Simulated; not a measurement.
# Si18N23: the cost of one run

Method: density functional theory, PAW datasets, plane waves.

**1. The system as built**

41 atoms (18 Si, 23 N); a = 7.625 Å, b = 7.625 Å, c = 8.731 Å, α = 90.00°, β = 90.00°, γ = 120.00°. All atoms were shaken off their sites by about 0.02 Å along each axis. Defect site 1: (0.700, 0.670, 0.417).

Plan of the steps: (2) PBEsol relaxation at the single k point (¼, ¼, ¼), on 1 × NVIDIA H100 80GB HBM3 with 4 threads of AMD EPYC 7R13; (3) HSE06 single point at the single k point (¼, ¼, ¼), on 1 × NVIDIA H100 80GB HBM3 with 4 threads of AMD EPYC 7R13; (4) PBEsol band at the single k point (¼, ¼, ¼), on 1 × NVIDIA H100 80GB HBM3 with 4 threads of AMD EPYC 7R13; (5) HSE06 single point at the single k point (¼, ¼, ¼), on 1 × NVIDIA H100 80GB HBM3 with 4 threads of AMD EPYC 7R13.

**2. PBEsol relaxation in the fixed cell**

The input, in.yaml:

```yaml
crystal:
  lattice:
    - [7.624715, 0.000000, 0.000000]
    - [-3.812357, 6.603197, 0.000000]
    - [0.000000, 0.000000, 8.731299]
  atoms:
    - { symbol: Si, position: [0.167923, 0.763721, 0.083302] }
    - { symbol: Si, position: [0.172734, 0.767253, 0.418990] }
    - { symbol: Si, position: [0.174766, 0.768971, 0.749627] }
    - { symbol: Si, position: [0.232450, 0.411731, 0.083335] }
    - { symbol: Si, position: [0.238836, 0.408604, 0.416472] }
    - { symbol: Si, position: [0.237156, 0.412626, 0.752071] }
    - { symbol: Si, position: [0.599445, 0.834457, 0.084576] }
    - { symbol: Si, position: [0.601056, 0.829479, 0.415874] }
    - { symbol: Si, position: [0.598551, 0.826988, 0.750783] }
    - { symbol: Si, position: [0.830954, 0.236118, 0.252275] }
    - { symbol: Si, position: [0.827065, 0.233134, 0.583743] }
    - { symbol: Si, position: [0.820202, 0.228131, 0.915885] }
    - { symbol: Si, position: [0.766554, 0.596327, 0.247505] }
    - { symbol: Si, position: [0.762673, 0.587747, 0.586017] }
    - { symbol: Si, position: [0.764306, 0.594748, 0.914435] }
    - { symbol: Si, position: [0.408273, 0.178990, 0.249176] }
    - { symbol: Si, position: [0.405207, 0.177451, 0.584001] }
    - { symbol: Si, position: [0.402201, 0.172563, 0.913960] }
    - { symbol: N, position: [0.334270, 0.670277, 0.086763] }
    - { symbol: N, position: [0.329409, 0.665864, 0.418949] }
    - { symbol: N, position: [0.335922, 0.664757, 0.750116] }
    - { symbol: N, position: [0.663036, 0.330526, 0.251484] }
    - { symbol: N, position: [0.665644, 0.331658, 0.583624] }
    - { symbol: N, position: [0.669174, 0.334317, 0.919019] }
    - { symbol: N, position: [0.328068, 0.033338, 0.081192] }
    - { symbol: N, position: [0.335950, 0.026600, 0.415522] }
    - { symbol: N, position: [0.333012, 0.030514, 0.749685] }
    - { symbol: N, position: [0.965427, 0.298299, 0.084045] }
    - { symbol: N, position: [0.971552, 0.298174, 0.419196] }
    - { symbol: N, position: [0.971412, 0.301889, 0.750160] }
    - { symbol: N, position: [0.700290, 0.669923, 0.084293] }
    - { symbol: N, position: [0.700482, 0.672554, 0.751920] }
    - { symbol: N, position: [0.672468, 0.970437, 0.252054] }
    - { symbol: N, position: [0.667525, 0.967435, 0.582588] }
    - { symbol: N, position: [0.672766, 0.973358, 0.915704] }
    - { symbol: N, position: [0.031971, 0.696561, 0.251543] }
    - { symbol: N, position: [0.027791, 0.696687, 0.584606] }
    - { symbol: N, position: [0.032049, 0.697592, 0.914475] }
    - { symbol: N, position: [0.304911, 0.331010, 0.246701] }
    - { symbol: N, position: [0.301373, 0.337987, 0.585133] }
    - { symbol: N, position: [0.299213, 0.329650, 0.919786] }
  symmetry: { detect: false }
kpoints:
  mp_grid: { grid: [1, 1, 1], shift: [0.25, 0.25, 0.25] }
hamiltonian:
  xc: pbesol
total_charge: 3
scf:
  occupations: { method: fermi_dirac, width: 0.01 }
relax:
  f_tol: 0.03
  max_steps: 80
  escape_saddle: false
  adjacent_minimum: "off"
output:
  forces: true
  eigenvalues: true
  populations: true
  charged_corrections: { epsilon: 8 }
```

Started as:

```sh
$ dft run in.yaml --threads 4 --pin off --max-ram 42750MiB --runs-dir r --events-out ev --progress --plain --backend cuda --devices 0, --max-vram 37GiB
```

Q: Estimate wall time and peak memory on 1 × NVIDIA H100 80GB HBM3 with 4 threads of AMD EPYC 7R13, shared host.

About 8.7 s, with a peak of 1.3 GiB on the host.
